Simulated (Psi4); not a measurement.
# SnNH4Cl (SMILES [NH2][SnH2][Cl]) at B3LYP/def2-TZVPD (density fitting, core potential, sweep point 4)

What is the vertical ionisation energy of SnNH4Cl at B3LYP/def2-TZVPD (density fitting, core potential, sweep point 4)? The job is set up through a Python script.

The results are computed with Psi4 1.11.

4 further runs of the same task are left out: 4 set aside as unsound or not needed. Runs told in other sessions of the task aren't counted.

## (1) The molecule

The species is SnNH4Cl (7 atoms), meant as a singlet with charge 0. SMILES: `[NH2][SnH2][Cl]`. The shape is that of a PBE0-D4/def2-TZVP optimisation. This is one conformer, not always the lowest.

Bond lengths: N1–Sn2 2.002 Å, Sn2–Cl3 2.335 Å, N1–H4 1.009 Å, N1–H5 1.009 Å, Sn2–H6 1.700 Å, Sn2–H7 1.700 Å. Angles: N1–Sn2–Cl3 106.6°, N1–Sn2–H6 110.9°, N1–Sn2–H7 110.9°, Cl3–Sn2–H6 105.3°, Cl3–Sn2–H7 105.3°, Sn2–N1–H4 116.4°, Sn2–N1–H5 116.4°, H6–Sn2–H7 117.0°, H4–N1–H5 109.9°.

## (2) A single-point energy at B3LYP/def2-TZVPD (density fitting, core potential, sweep point 4)

calc.py

```python
import psi4

psi4.set_memory(1600000000)
psi4.set_num_threads(1)
psi4.set_output_file('output.dat', False)

mol = psi4.geometry("""
0 1
N     -1.83832557    -0.03798350    -1.57829926
Sn     1.06259300     0.07823466     0.84867600
Cl     1.59946419    -4.03173069     2.36404738
H     -3.40812107     0.91746203    -1.07052985
H     -1.42938884     0.31218276    -3.40717620
H      0.32654467     1.84588448     3.42909703
H      3.80288485     0.78763785    -0.67217558
units au
symmetry c1
""")

options = {'reference': 'rks', 'puream': True, 'scf_type': 'df', 'dft_radial_points': 50, 'dft_spherical_points': 194}
psi4.set_options(options)

E, wfn = psi4.energy('b3lyp/def2-TZVPD', molecule=mol, return_wfn=True)
print(f'b3lyp/def2-TZVPD energy: {E:.10f} Eh')
for k, v in sorted(psi4.core.scalar_variables().items()):
    print(f'{k:45s} {v:18.10f}')
```

The run is started by

```bash
python calc.py
```

output.dat:

```text
[...]
    !!!  WARNING: ECP capability is in beta. Please check occupations closely.  !!!
[...]
  Running in c1 symmetry.
[...]
  Nuclear repulsion =  186.923705874778818
[...]
  Multiplicity = 1
[...]
  Nalpha       = 25
  Nbeta        = 25
[...]
    Number of basis functions: 175
[...]
   @DF-RKS iter   1:  -731.21739770876445   -8.08992e-01   6.74394e-03 DIIS/ADIIS
[...]
   @DF-RKS iter   9:  -731.82636386152194   -2.46653e-07   8.82805e-07 DIIS
[...]
    Orbital Energies [Eh]
    ---------------------
    Doubly Occupied:
       1A   -101.496309     2A    -14.311623     3A     -9.429365
       4A     -7.188498     5A     -7.183432     6A     -7.183329
       7A     -5.126559     8A     -3.469380     9A     -3.466006
      10A     -3.465960    11A     -1.057600    12A     -1.054323
      13A     -1.052034    14A     -1.048385    15A     -1.047504
      16A     -0.842793    17A     -0.790460    18A     -0.529405
      19A     -0.494263    20A     -0.388637    21A     -0.362035
      22A     -0.359761    23A     -0.308822    24A     -0.304260
      25A     -0.273778
[...]
  @DF-RKS Final Energy:  -731.82636386152194
   => Energetics <=
    Nuclear Repulsion Energy =            186.9237058747788183
    One-Electron Energy =               -1461.5872535045753011
    Two-Electron Energy =                 587.1541346182289089
    DFT Exchange-Correlation Energy =     -44.3169508499542744
    Empirical Dispersion Energy =           0.0000000000000000
    VV10 Nonlocal Energy =                  0.0000000000000000
    Total Energy =                       -731.8263638615219406
[...]
 Multipole Moments:
 ------------------------------------------------------------------------------------
     Multipole            Electronic (a.u.)      Nuclear  (a.u.)        Total (a.u.)
 ------------------------------------------------------------------------------------
 L = 1.  Multiply by 2.5417464519 to convert [e a0] to [Debye]
 Dipole X            :          8.2071487           -8.3750827           -0.1679340
 Dipole Y            :         27.4179645          -26.1362595            1.2817050
 Dipole Z            :         -0.1254425           -0.3481298           -0.4735723
 Magnitude           :                                                    1.3766772
[...]
```

On the terminal:

```text
b3lyp/def2-TZVPD energy: -731.8263638615 Eh
CURRENT ENERGY                                   -731.8263638615
CURRENT REFERENCE ENERGY                         -731.8263638615
DD SOLVATION ENERGY                                 0.0000000000
DFT FUNCTIONAL TOTAL ENERGY                      -731.8263638615
DFT TOTAL ENERGY                                 -731.8263638615
DFT VV10 ENERGY                                     0.0000000000
DFT XC ENERGY                                     -44.3169508500
GRID ELECTRONS ALPHA                               25.0000450735
GRID ELECTRONS BETA                                25.0000450735
GRID ELECTRONS TOTAL                               50.0000901469
NUCLEAR REPULSION ENERGY                          186.9237058748
ONE-ELECTRON ENERGY                             -1461.5872535046
PCM POLARIZATION ENERGY                             0.0000000000
PE ENERGY                                           0.0000000000
SCF ITERATION ENERGY                             -731.8263638615
SCF ITERATIONS                                      9.0000000000
SCF TOTAL ENERGY                                 -731.8263638615
TWO-ELECTRON ENERGY                               587.1541346182
XC GRID RADIAL POINTS                              50.0000000000
XC GRID SPHERICAL POINTS                          194.0000000000
XC GRID TOTAL POINTS                            66378.0000000000
```

Run time: 9.3 s. Hardware: 1 thread of Intel Xeon Platinum 8488C (Sapphire Rapids), shared host; peak memory 0.6 GiB.

## (3) The doublet cation, same level

calc.py

```python
import psi4

psi4.set_memory('1600 MB')
psi4.set_num_threads(1)
psi4.set_output_file('run.log', False)

molecule = psi4.geometry("""
1 2
N     -1.83832557    -0.03798350    -1.57829926
Sn     1.06259300     0.07823466     0.84867600
Cl     1.59946419    -4.03173069     2.36404738
H     -3.40812107     0.91746203    -1.07052985
H     -1.42938884     0.31218276    -3.40717620
H      0.32654467     1.84588448     3.42909703
H      3.80288485     0.78763785    -0.67217558
units bohr
symmetry c1
""")

psi4.set_options({
    'basis': 'def2-TZVPD',
    'reference': 'uks',
    'puream': True,
    'scf_type': 'df',
    'dft_radial_points': 50,
    'dft_spherical_points': 194,
    'maxiter': 100,
})

e_tot, wfn = psi4.energy('B3LYP', return_wfn=True)
print('E =', round(e_tot, 9))
```

The run is started by

```bash
python calc.py
```

run.log:

```text
[...]
    !!!  WARNING: ECP capability is in beta. Please check occupations closely.  !!!
[...]
  Running in c1 symmetry.
[...]
  Nuclear repulsion =  186.923705874778818
[...]
  Multiplicity = 2
[...]
  Nalpha       = 25
  Nbeta        = 24
[...]
    Number of basis functions: 175
[...]
   @DF-UKS iter   1:  -730.80548501630756   -3.97079e-01   6.68905e-03 DIIS/ADIIS
[...]
   @DF-UKS iter  16:  -731.46440796654747   -1.62616e-07   8.92223e-07 DIIS
[...]
   @S^2 Observed:                7.569384979E-01
[...]
    Orbital Energies [Eh]
    ---------------------
    Alpha Occupied:
       1A   -101.695194     2A    -14.653126     3A     -9.626472
       4A     -7.388009     5A     -7.380271     6A     -7.379299
       7A     -5.344481     8A     -3.687851     9A     -3.685355
      10A     -3.681481    11A     -1.283390    12A     -1.272488
      13A     -1.267965    14A     -1.264801    15A     -1.264298
      16A     -1.161336    17A     -0.984473    18A     -0.792867
      19A     -0.767140    20A     -0.655606    21A     -0.626348
      22A     -0.560054    23A     -0.545835    24A     -0.499218
      25A     -0.489654
    Alpha Virtual:
[...]
  @DF-UKS Final Energy:  -731.46440796654747
   => Energetics <=
    Nuclear Repulsion Energy =            186.9237058747788183
    One-Electron Energy =               -1450.3567877487903388
    Two-Electron Energy =                 576.0358518301503636
    DFT Exchange-Correlation Energy =     -44.0671779226862554
    Empirical Dispersion Energy =           0.0000000000000000
    VV10 Nonlocal Energy =                  0.0000000000000000
    Total Energy =                       -731.4644079665474692
  UHF NO Occupations:
  HONO-2 :   23  A 1.9993212
  HONO-1 :   24  A 1.9978937
[...]
 Multipole Moments:
 ------------------------------------------------------------------------------------
     Multipole            Electronic (a.u.)      Nuclear  (a.u.)        Total (a.u.)
 ------------------------------------------------------------------------------------
 L = 1.  Multiply by 2.5417464519 to convert [e a0] to [Debye]
 Dipole X            :          6.9476849           -8.3750827           -1.4273978
 Dipole Y            :         27.6287176          -26.1362595            1.4924581
 Dipole Z            :         -1.2508044           -0.3481298           -1.5989342
 Magnitude           :                                                    2.6117975
[...]
```

Standard output:

```text
E = -731.464407967
```

It took 18 s on 1 thread of Intel Xeon Platinum 8488C (Sapphire Rapids), shared host; peak memory 0.61 GiB.

## (4) Summary of results

Level: B3LYP/def2-TZVPD (density fitting, core potential, sweep point 4).

```
                                          quantity          value
                     singlet SnNH4Cl: total energy  -731.82636 Eh
                    singlet SnNH4Cl: dipole moment         3.50 D
                      singlet SnNH4Cl: HOMO energy       -7.45 eV
                      singlet SnNH4Cl: LUMO energy       -0.95 eV
                    singlet SnNH4Cl: HOMO–LUMO gap        6.50 eV
                      doublet cation: total energy  -731.46441 Eh
doublet cation: HOMO energy (highest over α and β)      -13.25 eV
 doublet cation: LUMO energy (lowest over α and β)      -12.21 eV
                              doublet cation: ⟨S²⟩          0.757
vertical ionisation energy (to the doublet cation)       9.849 eV
```

In words: Removing an electron at fixed nuclei costs 9.85 eV (950 kJ/mol). The negative HOMO energy of the first species, 7.45 eV, lies 2.40 eV below that difference.
